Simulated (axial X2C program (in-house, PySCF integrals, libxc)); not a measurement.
# BhAl: from the state search to constants, part 2 of 2

Computed with an in-house X2C program for linear molecules on PySCF integrals; all-electron X2C, Bh dyall-v3z, Al dyall-v3z.

## Step 10: PBE0, 2c

State followed: Ω = 3 (excess of +ω over −ω: ω = 1/2, ω = 5/2). The scan is laid around 2.528 Å, a first estimate of the minimum, and this SCF restarts from the orbitals of the search.

Output at 2.528 Å:

```text
two-component X2C + atomic mean field  PBE0
basis functions 252  fitting functions 1249  grid points 5082
iter        total energy     max residual
   1     -41954.040026626     1.81e-05
   2     -41954.040026648     3.81e-05
   3     -41954.040026671     1.22e-05
   4     -41954.040026686     8.22e-06
   5     -41954.040026702     7.45e-06
   6     -41954.040026706     2.52e-06
   7     -41954.040026707     1.42e-06
converged
one-electron -57091.37745496  Coulomb 15573.16327257  exact exchange -165.16730067  xc functional -509.05229342  nuclear repulsion 291.17306186  atomic mean-field constant -52.77931209
```

Along the bond, energies from the lowest point:

```
R (Å)  E (eV)  μ (D)  HOMO (eV)  LUMO (eV)  iterations
2.376  0.1040  -0.41      -5.07      -2.90          14
2.452  0.0198  -0.32      -4.92      -2.82          14
2.528  0.0000  -0.22      -4.79      -2.75           7
2.616  0.0344  -0.09      -4.65      -2.68          17
2.705  0.1108   0.03      -4.52      -2.63          16
2.819  0.2451   0.17      -4.39      -2.59          17
```

Dipoles are positive if Al is the positive end.

Outer spinors at the reference distance:

```json
{"ω": "1/2", "occupied": "yes", "ε (eV)": "-10.46", "atomic character": "39% Bh s, 37% Al s, 10% Bh d", "λ mixture": "100% σ"}
{"ω": "-1/2", "occupied": "yes", "ε (eV)": "-9.82", "atomic character": "50% Al s, 26% Bh s, 11% Bh d", "λ mixture": "99% σ, 1% π"}
{"ω": "1/2", "occupied": "yes", "ε (eV)": "-7.53", "atomic character": "41% Bh d, 32% Bh s, 9% Al s", "λ mixture": "97% σ, 3% π"}
{"ω": "-3/2", "occupied": "yes", "ε (eV)": "-6.95", "atomic character": "99% Bh d", "λ mixture": "94% δ, 6% π"}
{"ω": "-1/2", "occupied": "yes", "ε (eV)": "-6.77", "atomic character": "87% Bh d, 6% Al p, 2% Al d", "λ mixture": "91% π, 9% σ"}
{"ω": "3/2", "occupied": "yes", "ε (eV)": "-6.21", "atomic character": "88% Bh d, 8% Al p, 2% Al d", "λ mixture": "91% π, 9% δ"}
{"ω": "1/2", "occupied": "yes", "ε (eV)": "-6.10", "atomic character": "42% Bh d, 22% Al s, 22% Al p", "λ mixture": "87% σ, 13% π"}
{"ω": "-1/2", "occupied": "yes", "ε (eV)": "-5.93", "atomic character": "35% Bh s, 32% Al p, 16% Al s", "λ mixture": "100% σ"}
{"ω": "5/2", "occupied": "yes", "ε (eV)": "-5.54", "atomic character": "99% Bh d", "λ mixture": "100% δ"}
{"ω": "1/2", "occupied": "yes", "ε (eV)": "-4.79", "atomic character": "59% Bh d, 30% Al p, 6% Bh p", "λ mixture": "86% π, 14% σ"}
{"ω": "-3/2", "occupied": "no", "ε (eV)": "-2.75", "atomic character": "47% Bh d, 43% Al p, 5% Bh p", "λ mixture": "96% π, 4% δ"}
{"ω": "-1/2", "occupied": "no", "ε (eV)": "-2.50", "atomic character": "57% Bh p, 29% Al p, 7% Bh d", "λ mixture": "73% π, 27% σ"}
{"ω": "-1/2", "occupied": "no", "ε (eV)": "-2.28", "atomic character": "52% Bh d, 25% Al p, 11% Bh s", "λ mixture": "77% σ, 23% π"}
{"ω": "1/2", "occupied": "no", "ε (eV)": "-2.03", "atomic character": "48% Bh p, 30% Al p, 14% Bh d", "λ mixture": "58% σ, 42% π"}
```

PBE0 fields in the half plane through the axis: z from -2.4 to 4.8 Å across, distance from the axis 0.15 to 2.25 Å upwards; Bh lies at z = 0 and Al at z = 2.528 Å; the ELF is damped to zero where the density is low.

log10 density (e/bohr³). Ten even steps from '0' (-4.04 ) to '9' (2.14 ):
```
0001111222221111111111000
0011222222222222222211100
0112223333333222222222110
1122333444333333333322211
1123344444444333333332221
1223345565544444444333221
1233456777654445654433321
1233456898654446775443322
```

ELF. Ten even steps from '0' (0.00 ) to '9' (0.99 ):
```
0000111111111011223331000
0001223333222122456765310
0012334444443334678988741
0123344444444455789999973
1233334444445555468999996
1233334444445641002899998
1233334454434511660299998
1233344666434507785089999
```

Re = 2.518 Å, ωe = 304 cm⁻¹, ωexe = 1.49 cm⁻¹, Be = 0.1084 cm⁻¹, De = 1.44 eV, μ = -0.23 D.

## Step 11: HF, 2c

Output at 2.528 Å:

```text
two-component X2C + atomic mean field  HF
basis functions 252  fitting functions 1249  grid points 5082
iter        total energy     max residual
   1     -41940.489635301     1.89e+00
   2     -41940.544556363     1.61e-02
   3     -41940.549238285     8.92e-03
   4     -41940.552040845     9.04e-03
   5     -41940.554021373     7.97e-03
   6     -41940.558755354     5.08e-03
   7     -41940.560610613     3.06e-03
   8     -41940.562052126     1.75e-03
   9     -41940.563000779     1.47e-03
  10     -41940.563558916     1.33e-03
  11     -41940.563642990     1.31e-03
  12     -41940.562484064     1.30e-03
  13     -41940.561901027     1.21e-03
  14     -41940.561819654     1.36e-03
  15     -41940.562043624     9.65e-04
  16     -41940.562518146     1.05e-03
  17     -41940.563066598     9.10e-04
  18     -41940.563485768     6.41e-04
  19     -41940.563633377     4.16e-04
  20     -41940.563677938     3.33e-04
  21     -41940.563721186     2.45e-04
  22     -41940.563729242     1.59e-04
  23     -41940.563732228     9.62e-05
  24     -41940.563733481     4.18e-05
  25     -41940.563733797     2.21e-05
  26     -41940.563733875     1.22e-05
  27     -41940.563733903     6.15e-06
  28     -41940.563733907     4.69e-06
  29     -41940.563733910     3.75e-06
  30     -41940.563733912     2.80e-06
  31     -41940.563733912     2.35e-06
converged
one-electron -57089.03963898  Coulomb 15570.95311701  exact exchange -660.87096171  xc functional 0.00000000  nuclear repulsion 291.17306186  atomic mean-field constant -52.77931209
```

No constants are quoted: the lowest point is the long end of the scan.

## Step 12: B97-3, 2c

The SCF at the reference distance of 2.528 Å:

```text
two-component X2C + atomic mean field  B97-3
basis functions 252  fitting functions 1249  grid points 5082
iter        total energy     max residual
   1     -41953.350073246     1.65e-01
   2     -41953.351067299     4.04e-03
   3     -41953.351015654     2.89e-03
   4     -41953.351121868     7.30e-04
   5     -41953.351106248     1.36e-03
   6     -41953.351135572     7.11e-05
   7     -41953.351136038     6.79e-05
   8     -41953.351136299     3.14e-05
   9     -41953.351136419     1.77e-05
  10     -41953.351136467     6.77e-06
  11     -41953.351136481     3.29e-06
  12     -41953.351136484     1.81e-06
  13     -41953.351136485     5.81e-07
converged
one-electron -57091.95418392  Coulomb 15573.73886080  exact exchange -177.90955504  xc functional -495.62000810  nuclear repulsion 291.17306186  atomic mean-field constant -52.77931209
```

Re = 2.529 Å, ωe = 297.2 cm⁻¹, ωexe = 1.56 cm⁻¹, Be = 0.1074 cm⁻¹, De = 1.28 eV, μ = -0.29 D.

## Step 13: PW91, 2c

The SCF at the reference distance of 2.528 Å:

```text
two-component X2C + atomic mean field  PW91
basis functions 252  fitting functions 1249  grid points 5082
iter        total energy     max residual
   1     -41959.122180098     6.72e-01
   2     -41959.129882732     1.20e-02
   3     -41959.122122553     1.83e-02
   4     -41959.128130799     1.21e-02
   5     -41959.129651474     8.57e-03
   6     -41959.130777577     3.96e-04
   7     -41959.130784093     3.16e-04
   8     -41959.130785180     2.72e-04
   9     -41959.130788095     4.29e-05
  10     -41959.130788181     6.88e-06
  11     -41959.130788185     2.11e-06
  12     -41959.130788186     6.81e-07
converged
one-electron -57090.59732951  Coulomb 15572.37711994  exact exchange 0.00000000  xc functional -679.30432839  nuclear repulsion 291.17306186  atomic mean-field constant -52.77931209
```

Re = 2.528 Å, ωe = 305 cm⁻¹, ωexe = 1.22 cm⁻¹, Be = 0.1075 cm⁻¹, De = 1.82 eV, μ = 0.07 D.

## Step 14: MP2, 2c

Correlated methods: 24 electrons correlated (frozen shells, counted by type: Bh 6 s, 5 p, 3 d, 1 f; Al 2 s, 1 p), 272 virtual spinors in MP2.

MP2: No constants are quoted: the reference is strongly spin-contaminated.

## Step 15: A higher determinant, 2c

State: Ω = 1 (excess of +ω over −ω: ω = -3/2, ω = 5/2).

Output at the reference distance:

```text
two-component X2C + atomic mean field  PBE0
basis functions 252  fitting functions 1249  grid points 5082
iter        total energy     max residual
   1     -41954.030934092     9.71e-06
   2     -41954.030934096     1.97e-05
   3     -41954.030934103     5.51e-06
   4     -41954.030934106     4.27e-06
   5     -41954.030934110     2.17e-06
   6     -41954.030934110     8.11e-07
converged
one-electron -57090.89032654  Coulomb 15572.68054130  exact exchange -165.16629893  xc functional -509.04859971  nuclear repulsion 291.17306186  atomic mean-field constant -52.77931209
```

```
R (Å)  E above the lowest PBE0 point (eV)
2.376                               0.364
2.452                               0.275
2.528                               0.247
2.616                               0.269
2.705                               0.330
2.819                               0.441
```

Re = 2.534 Å, ωe = 284.9 cm⁻¹, ωexe = 1.65 cm⁻¹, Be = 0.107 cm⁻¹, μ = -0.38 D. Te = 0.25 eV.

## Step 16: The 2c curves together

Energy (eV) of the followed determinant, 2c, from each level's lowest point:

```
R (Å)   PBE0     HF  MP2 (spin-contaminated)  B97-3   PW91
2.376  0.104  0.399                    0.115  0.118  0.121
2.452  0.020  0.217                    0.029  0.027  0.027
2.528  0.000  0.104                    0.000  0.000  0.000
2.616  0.034  0.032                    0.031  0.026  0.029
2.705  0.111  0.002                    0.115  0.095  0.103
2.819  0.245  0.000                    0.284  0.219  0.241
```

Time for the job: 6.6 min (1 thread of Arm Neoverse N1, shared host).

## Step 17: Constants

The summary covers parts 1 to 2.

Lowest determinant that the search found at its distance, spin-free: M_S = 2, Λ = 1 (beyond closed shells: σα, π+α, π+β, π-α, δ+α, δ-α).

Lowest determinant that the search found at its distance, 2c: Ω = 3 (excess of +ω over −ω: ω = 1/2, ω = 5/2).

```json
{"Hamiltonian": "spin-free", "level": "PBE0", "Re (Å)": "2.525", "ωe (cm⁻¹)": "305", "De (eV)": "1.37", "μ (D)": "-0.45"}
{"Hamiltonian": "spin-free", "level": "B97-3", "Re (Å)": "2.536", "ωe (cm⁻¹)": "297.8", "De (eV)": "1.21", "μ (D)": "-0.47"}
{"Hamiltonian": "spin-free", "level": "PW91", "Re (Å)": "2.531", "ωe (cm⁻¹)": "309", "De (eV)": "1.77", "μ (D)": "-0.13"}
{"Hamiltonian": "2c", "level": "PBE0", "Re (Å)": "2.518", "ωe (cm⁻¹)": "304", "De (eV)": "1.44", "μ (D)": "-0.23"}
{"Hamiltonian": "2c", "level": "B97-3", "Re (Å)": "2.529", "ωe (cm⁻¹)": "297.2", "De (eV)": "1.28", "μ (D)": "-0.29"}
{"Hamiltonian": "2c", "level": "PW91", "Re (Å)": "2.528", "ωe (cm⁻¹)": "305", "De (eV)": "1.82", "μ (D)": "0.07"}
```

Dipoles are positive if Al is the positive end. No constants: spin-free HF (only 4 points converged); spin-free MP2 (the scan has only 4 points); 2c HF (the lowest point is the long end of the scan); 2c MP2 (the reference is strongly spin-contaminated).

Time per point (s) on 1 thread of Arm Neoverse N1, shared host (2c runs); the times are rough: PBE0 3.7, B97-3 3.9, PW91 1.1.

What this shows: At PBE0, going from spin-free to two-component changes Re by -7 mÅ, ωe by -0.3 %, which is small (part of it comes from the scalar share of the two-electron terms). It costs about 1.9 times the time. De moves by +0.07 eV; both De rest on single-determinant atoms, which can miss part of an open shell's spin–orbit lowering.

De refers to Bh + Al, each in the lowest determinant found, which need not be this curve's own limit. Each curve is one determinant whose occupation by symmetry is held fixed; it was picked as the lowest of a PBE0 search that is not exhaustive. Dissociation energies refer to the lowest single-determinant-based atoms at the same level and basis. Density functionals use the spin component along the axis (collinear). With several unpaired electrons one determinant need not be a pure state. The spin-free determinant is spin-contaminated at some levels.
